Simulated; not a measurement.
# Filling a jellium sphere with rs = 4.07 bohr, 6 to 10 electrons, part 2 of 2

a radial solver, non-relativistic spin-polarised Kohn-Sham, LDA (Slater exchange, Perdew-Wang correlation), spherically averaged shells. Earlier steps stand in the parts before.

**5. N = 9**

Candidate: add 1d up. Settings:

```ini
kind = jellium
xc = PW
rs = 4.07  # bohr
electrons = 9
background = 9  # e
configuration = 1s2 1p6 1d(up 1, down 0)
```

From the run's result record (rounded, not every field):

```text
{
  "status": "converged",
  "energy_total [hartree]": -0.585504248,
  "energy_kinetic [hartree]": 0.5440115,
  "energy_external [hartree]": -11.23243,
  "energy_hartree [hartree]": 5.51372,
  "energy_xc [hartree]": -1.151451,
  "energy_background [hartree]": 5.740649,
  "orbitals [level, occupation, hartree, mean radius in bohr]": [
    ["1s up", 1, -0.168031, 5.60936],
    ["1p up", 3, -0.126861, 6.75759],
    ["1d up", 1, -0.0768668, 7.81176],
    ["1s down", 1, -0.164542, 5.54187],
    ["1p down", 3, -0.122377, 6.73913]
  ],
  "r2_mean [bohr^2]": 48.29631,
  "mag [bohr magneton]": 1,
  "err": 9.3e-10,
  "spill_out [electrons]": 1.650912
}
```

Candidate: add 2s up. Changed: configuration = 1s2 1p6 2s(up 1, down 0).

Result:

```text
{
  "status": "converged",
  "energy_total [hartree]": -0.568168546,
  "energy_kinetic [hartree]": 0.5284158,
  "energy_external [hartree]": -11.17011,
  "energy_hartree [hartree]": 5.463066,
  "energy_xc [hartree]": -1.130187,
  "energy_background [hartree]": 5.740649,
  "orbitals [level, occupation, hartree, mean radius in bohr]": [
    ["1s up", 1, -0.172367, 5.6243],
    ["1p up", 3, -0.131421, 6.78992],
    ["2s up", 1, -0.0646717, 7.67269],
    ["1s down", 1, -0.167075, 5.80305],
    ["1p down", 3, -0.128644, 6.8153]
  ],
  "r2_mean [bohr^2]": 50.08879,
  "mag [bohr magneton]": 1,
  "err": 2.3e-11,
  "spill_out [electrons]": 1.864218
}
```

The cation, at the same background. Changed: electrons = 8, configuration = 1s2 1p6.

Result:

```text
{
  "status": "converged",
  "energy_total [hartree]": -0.460818861,
  "energy_kinetic [hartree]": 0.4863638,
  "energy_external [hartree]": -10.2536,
  "energy_hartree [hartree]": 4.605423,
  "energy_xc [hartree]": -1.039654,
  "energy_background [hartree]": 5.740649,
  "orbitals [level, occupation, hartree, mean radius in bohr]": [
    ["1s up", 1, -0.271115, 5.44879],
    ["1p up", 3, -0.227482, 6.51081],
    ["1s down", 1, -0.271115, 5.44879],
    ["1p down", 3, -0.227482, 6.51081]
  ],
  "r2_mean [bohr^2]": 42.97106,
  "mag [bohr magneton]": 0,
  "err": 1.6e-10,
  "spill_out [electrons]": 1.037245
}
```

The anion, at the same background (1s2 1p6 1d(up 2, down 0)): an occupied level came out unbound, so its energy isn't used.

| candidate | configuration | above the lowest (eV) |
| --- | --- | --- |
| add 1d up | 1s2 1p6 1d(up 1, down 0) | lowest |
| add 2s up | 1s2 1p6 2s(up 1, down 0) | 0.472 |

The series goes on from 1s2 1p6 1d(up 1, down 0).

**6. 10 electrons**

Candidate: add 1d up. Settings:

```ini
kind = jellium
xc = PW
rs = 4.07  # bohr
electrons = 10
background = 10  # e
configuration = 1s2 1p6 1d(up 2, down 0)
```

From the run's result record (rounded, not every field):

```text
{
  "status": "converged",
  "energy_total [hartree]": -0.64203193,
  "energy_kinetic [hartree]": 0.6207223,
  "energy_external [hartree]": -13.39653,
  "energy_hartree [hartree]": 6.577773,
  "energy_xc [hartree]": -1.286633,
  "energy_background [hartree]": 6.842637,
  "orbitals [level, occupation, hartree, mean radius in bohr]": [
    ["1s up", 1, -0.173411, 5.75233],
    ["1p up", 3, -0.134265, 6.88679],
    ["1d up", 2, -0.0860727, 7.88491],
    ["1s down", 1, -0.166785, 5.62297],
    ["1p down", 3, -0.12584, 6.85609]
  ],
  "r2_mean [bohr^2]": 51.55771,
  "mag [bohr magneton]": 2,
  "err": 3.3e-11,
  "spill_out [electrons]": 1.790018
}
```

Candidate: add 1d down. Changed: configuration = 1s2 1p6 1d(up 1, down 1).

Result:

```text
{
  "status": "converged",
  "energy_total [hartree]": -0.637659108,
  "energy_kinetic [hartree]": 0.6193046,
  "energy_external [hartree]": -13.39209,
  "energy_hartree [hartree]": 6.573608,
  "energy_xc [hartree]": -1.281123,
  "energy_background [hartree]": 6.842637,
  "orbitals [level, occupation, hartree, mean radius in bohr]": [
    ["1s up", 1, -0.170686, 5.68931],
    ["1p up", 3, -0.130672, 6.87096],
    ["1d up", 1, -0.0822865, 7.90837],
    ["1s down", 1, -0.170686, 5.68931],
    ["1p down", 3, -0.130672, 6.87096],
    ["1d down", 1, -0.0822865, 7.90837]
  ],
  "r2_mean [bohr^2]": 51.65107,
  "mag [bohr magneton]": 0,
  "err": 7.2e-11,
  "spill_out [electrons]": 1.798635
}
```

Candidate: add 2s up. Changed: configuration = 1s2 1p6 1d(up 1, down 0) 2s(up 1, down 0).

Result:

```text
{
  "status": "converged",
  "energy_total [hartree]": -0.623136978,
  "energy_kinetic [hartree]": 0.6081237,
  "energy_external [hartree]": -13.33929,
  "energy_hartree [hartree]": 6.530618,
  "energy_xc [hartree]": -1.265223,
  "energy_background [hartree]": 6.842637,
  "orbitals [level, occupation, hartree, mean radius in bohr]": [
    ["1s up", 1, -0.176927, 5.77869],
    ["1p up", 3, -0.138142, 6.92135],
    ["1d up", 1, -0.0904281, 7.92074],
    ["2s up", 1, -0.071374, 7.47372],
    ["1s down", 1, -0.168004, 5.9232],
    ["1p down", 3, -0.131119, 6.94621]
  ],
  "r2_mean [bohr^2]": 52.92885,
  "mag [bohr magneton]": 2,
  "err": 8.5e-11,
  "spill_out [electrons]": 1.994366
}
```

Candidate: move 1d up to 1d down: the same state as a run above.

The cation, at the same background. Changed: electrons = 9, configuration = 1s2 1p6 1d(up 1, down 0).

Result:

```text
{
  "status": "converged",
  "energy_total [hartree]": -0.50855208,
  "energy_kinetic [hartree]": 0.5683863,
  "energy_external [hartree]": -12.33781,
  "energy_hartree [hartree]": 5.588567,
  "energy_xc [hartree]": -1.17033,
  "energy_background [hartree]": 6.842637,
  "orbitals [level, occupation, hartree, mean radius in bohr]": [
    ["1s up", 1, -0.274526, 5.60812],
    ["1p up", 3, -0.233347, 6.66571],
    ["1d up", 1, -0.181852, 7.54967],
    ["1s down", 1, -0.270769, 5.54298],
    ["1p down", 3, -0.228611, 6.64793]
  ],
  "r2_mean [bohr^2]": 46.65488,
  "mag [bohr magneton]": 1,
  "err": 4.8e-12,
  "spill_out [electrons]": 1.189552
}
```

The anion, at the same background (1s2 1p6 1d(up 3, down 0)): an occupied level came out unbound, so its energy isn't used.

| candidate | configuration | above the lowest (eV) |
| --- | --- | --- |
| add 1d up | 1s2 1p6 1d(up 2, down 0) | lowest |
| add 1d down | 1s2 1p6 1d(up 1, down 1) | 0.119 |
| add 2s up | 1s2 1p6 1d(up 1, down 0) 2s(up 1, down 0) | 0.514 |
| move 1d up to 1d down | 1s2 1p6 1d(up 1, down 1) | 0.119 |

Lowest: 1s2 1p6 1d(up 2, down 0).

From the same record, its empty bound levels (hartree) and its density (bohr, e/bohr³):

```text
empty: [["2s up", -0.066762], ["1f up", -0.033701], ["2p up", -0.024245], ["1d down", -0.077283], ["2s down", -0.062266], ["1f down", -0.025821], ["2p down", -0.020555]]
r: [0.2872, 1.009, 1.731, 2.452, 3.174, 3.896, 4.618, 5.339, 6.061, 6.783, 7.504, 8.226, 8.948, 9.67, 10.39, 11.11, 11.83, 12.56, 13.28, 14.0]
n: [0.00207, 0.002251, 0.002605, 0.003075, 0.003576, 0.004007, 0.004256, 0.004232, 0.003888, 0.00326, 0.002471, 0.001682, 0.001037, 0.0005919, 0.0003207, 0.0001673, 8.492e-05, 4.187e-05, 2.057e-05, 1.001e-05]
```

**7. The series side by side**

| N | configuration | unpaired | E/N (eV) | ionisation (eV) | affinity (eV) | second difference (eV) | spill-out (e) |
| --- | --- | --- | --- | --- | --- | --- | --- |
| 6 | 1s2 1p(up 3, down 1) | 2 | -1.672 | 4.16 | - | -0.358 | 1.27 |
| 7 | 1s2 1p(up 3, down 2) | 1 | -1.745 | 4.44 | 1.59 | -0.259 | 1.38 |
| 8 | 1s2 1p6 | 0 | -1.832 | 4.62 | - | 1.160 | 1.48 |
| 9 | 1s2 1p6 1d(up 1, down 0) | 1 | -1.770 | 3.39 | - | -0.259 | 1.65 |
| 10 | 1s2 1p6 1d(up 2, down 0) | 2 | -1.747 | 3.63 | - | - | 1.79 |

The second difference is E(N+1) + E(N-1) - 2E(N) of neutral clusters.

Density of N = 10:

r (bohr), 1000 × density and a bar:
```
     0.29       2.07 ###############
     1.37       2.41 #################
     2.45       3.07 ######################
     3.54       3.81 ###########################
     4.62       4.26 ##############################
     5.70       4.10 #############################
     6.78       3.26 #######################
     7.87       2.07 ###############
     8.95       1.04 #######
    10.03       0.44 ###
    11.11       0.17 #
    12.20       0.06 
    13.28       0.02 
    14.36       0.01
```

**8. Results**

This closing draws on all 2 parts.

```
                 quantity                             value
       closed shells at N                                 8
largest second difference  1.16 eV at N = 8 (of N = 6 to 9)
  most unpaired electrons                 2 at N = 6 and 10
      ionisation energies                   3.39 to 4.62 eV
  polarisability at N = 8                       768.1 bohr³
  configuration at N = 10          1s2 1p6 1d(up 2, down 0)
```

All occupied shells are full at N = 8, and the second difference peaks there. Among the lowest states kept at each count, up to 2 electrons are unpaired (N = 6), since exchange favours parallel spins. The polarisability at N = 8 is 1.42 times the classical R³, since electrons spill past the background. The anion gave no bound, converged state at N = 6, 8, 9 and 10; semilocal functionals bind extra electrons too weakly, through self-interaction. The ions keep the filling of the neutral cluster, less or plus one electron, without a search of their own. The model keeps every shell spherical, so real clusters and dots, which can deform, may order levels otherwise.
